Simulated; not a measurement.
# ClGaH2: molecular dynamics

Purpose: to follow the molecule's vibrations and see whether its bonds hold. The start is relaxed first. Runs: 250 steps of 1 fs at constant energy, with velocities drawn for 2000 K; 250 steps of 1 fs at constant energy, with velocities drawn for 300 K.

Program: an electronic-structure code. Level of theory: RKS PBE0/def2-SVP. These are calculated values, not measurements.

**1. The starting structure**

Bond lengths: Ga1–H2 1.570 Å, Ga1–Cl3 2.240 Å, Ga1–H4 1.570 Å. Angles: H2–Ga1–Cl3 120.0°, H2–Ga1–H4 120.0°, Cl3–Ga1–H4 120.0°.

Coordinates:

```xyz
4

Ga    0.0000    0.0000    0.0000
H     0.0000    0.0000    1.5700
Cl    1.9398    0.0000   -1.1200
H    -1.3596    0.0000   -0.7850
```

**2. Preparing the start**

Input file input.yaml:

```yaml
crystal:
  periodic: [false, false, false]
  atoms:
    - { symbol: Ga, position_ang: [0.0, 0.0, 0.0] }
    - { symbol: H, position_ang: [0.0, 0.0, 1.57] }
    - { symbol: Cl, position_ang: [1.9398, 0.0, -1.12] }
    - { symbol: H, position_ang: [-1.3596, 0.0, -0.785] }
basis:
  gaussian: { orbitals: def2-SVP }
hamiltonian:
  xc: pbe0
relax:
  f_tol: 0.02
  max_steps: 40
```

Command:

```
$ dft run input.yaml --threads 1 --pin off --max-ram 2048MiB --backend cpu --events-out ev --progress --plain --runs-dir out
```

The log of the run, cut to the lines that bear on the results:

```text
Warning: RAYON_NUM_THREADS=1 ignored (pool sized by the plan → 1); use --threads N
[...]
Functional definition: PBE0
[...]
617 factors; integrals over basis functions are off by at most 3.3e-4 eV
[...]
mean field -64912.47649588 eV, -2385.4895119669 hartree, gradient 3.1e-5 eV, S^2 0.000000; 0 other end points of the search recorded, 0 dependent functions left out
[...]
reference -64912.47652064 eV, -2385.4895128768 hartree; 25, 25 occupied and 35, 35 virtual orbitals, 617 factors
relax step   1: F+E_penalty+E_count = -64912.47649588 eV  Δ(F+E_penalty+E_count) = +0.000e0 eV  max|allowed force component| = 1.078e0 eV/Å  Δτ_max = 0.0000 Å  (23 SCF iters, accepted)
[...]
relax step   3: F+E_penalty+E_count = -64912.57338180 eV  Δ(F+E_penalty+E_count) = -8.499e-3 eV  max|allowed force component| = 5.336e-2 eV/Å  Δτ_max = 0.0326 Å  (23 SCF iters, accepted)
[...]
relax step   4: F+E_penalty+E_count = -64912.57373062 eV  Δ(F+E_penalty+E_count) = -3.488e-4 eV  max|allowed force component| = 1.211e-3 eV/Å  Δτ_max = 0.0058 Å  (20 SCF iters, accepted)
617 factors; integrals over basis functions are off by at most 3.7e-4 eV
mean field -64912.57373061 eV, -2385.4930852773 hartree, gradient 2.5e-5 eV, S^2 0.000000; 1 other end points of the search recorded, 0 dependent functions left out
[...]
reference -64912.57375538 eV, -2385.4930861876 hartree; 25, 25 occupied and 35, 35 virtual orbitals, 617 factors
Total energy: -64912.57375538 eV, -2385.4930861876 hartree
Atom 0 at    -0.034907     0.000000     0.020149 Å, force     0.000620    -0.000000    -0.000356 eV/Å
Atom 1 at     0.096662    -0.000000     1.573412 Å, force    -0.000464     0.000000     0.001129 eV/Å
Atom 2 at     1.832742    -0.000000    -1.058150 Å, force     0.001055     0.000000    -0.000609 eV/Å
Atom 3 at    -1.314296    -0.000000    -0.870412 Å, force    -0.001211     0.000000    -0.000164 eV/Å
Dipole moment:    -0.336994    -0.000000     0.194565 e Å
```

Run time: 6.4 s. Hardware: 1 thread of Intel Xeon Platinum 8488C (Sapphire Rapids), shared host; peak memory 0.13 GiB.

The steps of the relaxation:

| step | energy from step 1 (eV) | largest force component (eV/Å) |
| --- | --- | --- |
| 1 | 0.0000 | 1.0779 |
| 2 | -0.0884 | 0.2329 |
| 3 | -0.0969 | 0.0534 |
| 4 | -0.0972 | 0.0012 |

Step 1 is the start.

After: Bond lengths: Ga1–H2 1.559 Å, Ga1–Cl3 2.157 Å, Ga1–H4 1.559 Å. Angles: H2–Ga1–Cl3 115.2°, H2–Ga1–H4 129.7°, Cl3–Ga1–H4 115.2°.

**3. Run 1**

250 steps of 1 fs at constant energy, with velocities drawn for 2000 K, from the relaxed start.

Input file input.yaml:

```yaml
crystal:
  periodic: [false, false, false]
  atoms:
    - { symbol: Ga, position_ang: [-0.034907, 0.0, 0.020149] }
    - { symbol: H, position_ang: [0.096662, 0.0, 1.573412] }
    - { symbol: Cl, position_ang: [1.832742, 0.0, -1.05815] }
    - { symbol: H, position_ang: [-1.314296, 0.0, -0.870412] }
basis:
  gaussian: { orbitals: def2-SVP }
hamiltonian:
  xc: pbe0
md:
  timestep: 1.0
  n_steps: 250
  ensemble: nve
  temperature: 2000.0
  initial_velocities: maxwell_boltzmann
  seed: 654415
```

Command:

```
$ dft run input.yaml --threads 1 --pin off --max-ram 2048MiB --backend cpu --events-out ev --progress --plain --runs-dir out
```

The log of the run, cut to the lines that bear on the results:

```text
Warning: RAYON_NUM_THREADS=1 ignored (pool sized by the plan → 1); use --threads N
[...]
[... 1 set-up line as earlier in the session ...]
[...]
618 factors; integrals over basis functions are off by at most 5.4e-4 eV
[...]
mean field -64912.57373432 eV, -2385.4930854135 hartree, gradient 2.8e-5 eV, S^2 0.000000; 0 other end points of the search recorded, 0 dependent functions left out
[...]
reference -64912.57375909 eV, -2385.4930863237 hartree; 25, 25 occupied and 35, 35 virtual orbitals, 618 factors
md step     0: t =     0.00 fs  T =  2000.0 K  F+E_penalty+E_count = -64912.57373432 eV  E_kin = 0.517040 eV  conserved = -64912.05669432 eV  (22 SCF iters)
[...]
md step    18: t =    18.00 fs  T =   829.1 K  F+E_penalty+E_count = -64912.27056931 eV  E_kin = 0.214351 eV  conserved = -64912.05621792 eV  (25 SCF iters)
[...]
md step    36: t =    36.00 fs  T =   738.7 K  F+E_penalty+E_count = -64912.24650900 eV  E_kin = 0.190974 eV  conserved = -64912.05553473 eV  (23 SCF iters)
[...]
md step    54: t =    54.00 fs  T =   659.7 K  F+E_penalty+E_count = -64912.22583369 eV  E_kin = 0.170555 eV  conserved = -64912.05527853 eV  (24 SCF iters)
[...]
md step    72: t =    72.00 fs  T =  1207.1 K  F+E_penalty+E_count = -64912.36791045 eV  E_kin = 0.312062 eV  conserved = -64912.05584806 eV  (22 SCF iters)
md step    73: t =    73.00 fs  T =  1125.2 K  F+E_penalty+E_count = -64912.34656338 eV  E_kin = 0.290885 eV  conserved = -64912.05567842 eV  (22 SCF iters)
md step    74: t =    74.00 fs  T =  1050.4 K  F+E_penalty+E_count = -64912.32716627 eV  E_kin = 0.271554 eV  conserved = -64912.05561269 eV  (22 SCF iters)
```

**4. More of the same log: dynamics from the start**

The log, continued, cut to the lines that bear on the results:

```text
md step    75: t =    75.00 fs  T =   986.3 K  F+E_penalty+E_count = -64912.31061980 eV  E_kin = 0.254984 eV  conserved = -64912.05563591 eV  (22 SCF iters)
[...]
md step    99: t =    99.00 fs  T =   411.9 K  F+E_penalty+E_count = -64912.16149771 eV  E_kin = 0.106490 eV  conserved = -64912.05500774 eV  (25 SCF iters)
[...]
md step   123: t =   123.00 fs  T =   622.6 K  F+E_penalty+E_count = -64912.21589336 eV  E_kin = 0.160946 eV  conserved = -64912.05494709 eV  (25 SCF iters)
[...]
md step   147: t =   147.00 fs  T =    69.0 K  F+E_penalty+E_count = -64912.07231950 eV  E_kin = 0.017825 eV  conserved = -64912.05449436 eV  (26 SCF iters)
[...]
md step   169: t =   169.00 fs  T =   922.2 K  F+E_penalty+E_count = -64912.29394187 eV  E_kin = 0.238408 eV  conserved = -64912.05553380 eV  (22 SCF iters)
md step   170: t =   170.00 fs  T =   891.8 K  F+E_penalty+E_count = -64912.28602690 eV  E_kin = 0.230541 eV  conserved = -64912.05548639 eV  (22 SCF iters)
```

**5. The output, continued: dynamics from the start**

The log, continued, cut to the lines that bear on the results:

```text
md step   171: t =   171.00 fs  T =   875.2 K  F+E_penalty+E_count = -64912.28165788 eV  E_kin = 0.226268 eV  conserved = -64912.05538948 eV  (22 SCF iters)
[...]
md step   191: t =   191.00 fs  T =   156.5 K  F+E_penalty+E_count = -64912.09539766 eV  E_kin = 0.040460 eV  conserved = -64912.05493762 eV  (25 SCF iters)
[...]
md step   211: t =   211.00 fs  T =  1125.3 K  F+E_penalty+E_count = -64912.34694404 eV  E_kin = 0.290900 eV  conserved = -64912.05604367 eV  (22 SCF iters)
[...]
md step   231: t =   231.00 fs  T =   795.5 K  F+E_penalty+E_count = -64912.26118629 eV  E_kin = 0.205662 eV  conserved = -64912.05552420 eV  (23 SCF iters)
[...]
md step   249: t =   249.00 fs  T =  1610.4 K  F+E_penalty+E_count = -64912.47251443 eV  E_kin = 0.416327 eV  conserved = -64912.05618715 eV  (23 SCF iters)
[...]
md step   250: t =   250.00 fs  T =  1477.3 K  F+E_penalty+E_count = -64912.43802395 eV  E_kin = 0.381919 eV  conserved = -64912.05610533 eV  (22 SCF iters)
Total energy: -64912.43804872 eV, -2385.4880990598 hartree
Atom 0 at    -0.055132    -0.002363     0.026465 Å, force     1.057922     0.353743    -0.381356 eV/Å
Atom 1 at     0.459994     0.095331     1.480007 Å, force    -0.452108    -0.119772     0.366954 eV/Å
Atom 2 at     1.863722    -0.001129    -1.070039 Å, force    -0.597628    -0.090141    -0.051128 eV/Å
Atom 3 at    -1.368201     0.107801    -0.795754 Å, force    -0.008186    -0.143830     0.065531 eV/Å
Dipole moment:    -0.488128    -0.043651     0.226679 e Å
```

Run time: 4.5 min. Hardware: 1 thread of Intel Xeon Platinum 8488C (Sapphire Rapids), shared host; peak memory 0.13 GiB.

**6. What the atoms did**

One step in 18; energies are changes from step 0:

| time (fs) | T (K) | potential energy change (meV/atom) | total energy change (meV/atom) |
| --- | --- | --- | --- |
| 0.0 | 2000 | 0.0 | 0.00 |
| 18.0 | 829 | 75.8 | 0.12 |
| 36.0 | 739 | 81.8 | 0.29 |
| 54.0 | 660 | 87.0 | 0.35 |
| 72.0 | 1207 | 51.5 | 0.21 |
| 90.0 | 1462 | 35.0 | 0.16 |
| 108.0 | 832 | 75.7 | 0.26 |
| 126.0 | 848 | 74.8 | 0.35 |
| 144.0 | 342 | 107.4 | 0.28 |
| 162.0 | 1543 | 29.6 | 0.06 |
| 180.0 | 1157 | 54.7 | 0.17 |
| 198.0 | 1023 | 63.4 | 0.29 |
| 216.0 | 673 | 86.2 | 0.38 |
| 234.0 | 600 | 90.8 | 0.32 |
| 250.0 | 1477 | 33.9 | 0.15 |

time (fs), T (K) and a bar:
```
      0.0       2000 ##############################
     11.0        456 
     22.0       1011 ###########
     33.0        557 ##
     43.0       1582 ######################
     54.0        660 ####
     65.0       1099 ############
     76.0        931 #########
     87.0       1445 ###################
     98.0        518 #
    109.0        981 ##########
    120.0        762 ######
    130.0       1455 ###################
    141.0        831 #######
    152.0        846 ########
    163.0       1444 ###################
    174.0        953 ##########
    185.0        746 ######
    196.0        667 ####
    207.0       1557 #####################
    217.0        713 #####
    228.0       1115 #############
    239.0        845 ########
    250.0       1477 ####################
```

Maxima of the velocity power spectrum (cm⁻¹, relative height; resolution about 270 cm⁻¹): 430 (77), 730 (100).

**7. Snapshots as a file**

Extended XYZ, with forces in eV/Å:

```xyz
4
time_fs=31.0 T=609 dE=0.3610
Ga   -0.081   -0.001    0.051    1.981    0.149   -1.734
H     0.282    0.059    1.518   -0.336   -0.048    0.650
Cl    1.909   -0.001   -1.109   -0.962   -0.043    0.764
H    -1.010    0.038   -1.174   -0.683   -0.059    0.320
4
time_fs=62.0 T=713 dE=0.3336
Ga    0.003    0.005   -0.008   -2.561   -0.312    1.712
H     0.022   -0.036    1.549    0.419    0.132    0.269
Cl    1.766   -0.006   -1.013    1.839    0.059   -1.323
H    -1.498   -0.126   -0.473    0.303    0.122   -0.659
4
time_fs=94.0 T=1182 dE=0.2119
Ga   -0.066    0.001    0.047    0.487    0.353   -1.081
H    -0.228    0.172    1.590    0.467   -0.135    0.069
Cl    1.904   -0.007   -1.111   -1.374   -0.060    0.995
H    -1.369    0.046   -0.866    0.420   -0.158    0.017
4
time_fs=125.0 T=736 dE=0.3285
Ga   -0.054    0.008    0.028    1.450   -0.306   -0.265
H     0.628    0.007    1.448   -0.982    0.104    0.101
Cl    1.853   -0.012   -1.067   -0.186    0.070   -0.255
H    -1.207   -0.158   -0.998   -0.281    0.132    0.419
4
time_fs=156.0 T=1370 dE=0.1634
Ga   -0.004    0.004    0.015   -1.980    0.183    0.954
H    -0.208    0.113    1.626    0.419   -0.107   -0.845
Cl    1.779   -0.010   -1.046    1.414   -0.030   -0.427
H    -1.218   -0.018   -1.014    0.148   -0.045    0.319
4
time_fs=188.0 T=312 dE=0.4380
Ga   -0.083    0.004    0.040    1.305    0.086    0.567
H     0.064    0.066    1.654    0.339   -0.042   -0.674
Cl    1.937   -0.010   -1.114   -1.948   -0.004    0.829
H    -1.600   -0.005   -0.373    0.303   -0.040   -0.722
4
time_fs=219.0 T=834 dE=0.3022
Ga   -0.009    0.006    0.015   -0.967   -0.255    0.573
H     0.159   -0.051    1.577   -0.342    0.104   -0.270
Cl    1.769   -0.008   -1.039    2.078    0.067   -0.743
H    -0.967   -0.077   -1.203   -0.769    0.085    0.440
4
time_fs=250.0 T=1477 dE=0.1357
Ga   -0.055   -0.002    0.026    1.058    0.354   -0.381
H     0.460    0.095    1.480   -0.452   -0.120    0.367
Cl    1.864   -0.001   -1.070   -0.598   -0.090   -0.051
H    -1.368    0.108   -0.796   -0.008   -0.144    0.066
```

On run 1: The temperature starts at 2000 K and averages 1040 K in the second half, where it ranges from 69 to 1831 K. About half is expected from a start at a minimum: kinetic energy passes into potential energy until both shares match. The total energy strays from its start by at most 0.55 meV/atom, 0.8 % of the mean kinetic energy, so a step of 1 fs is short enough over this time. The bonding pattern survives the run.

(Continued in part 2 of 2.)
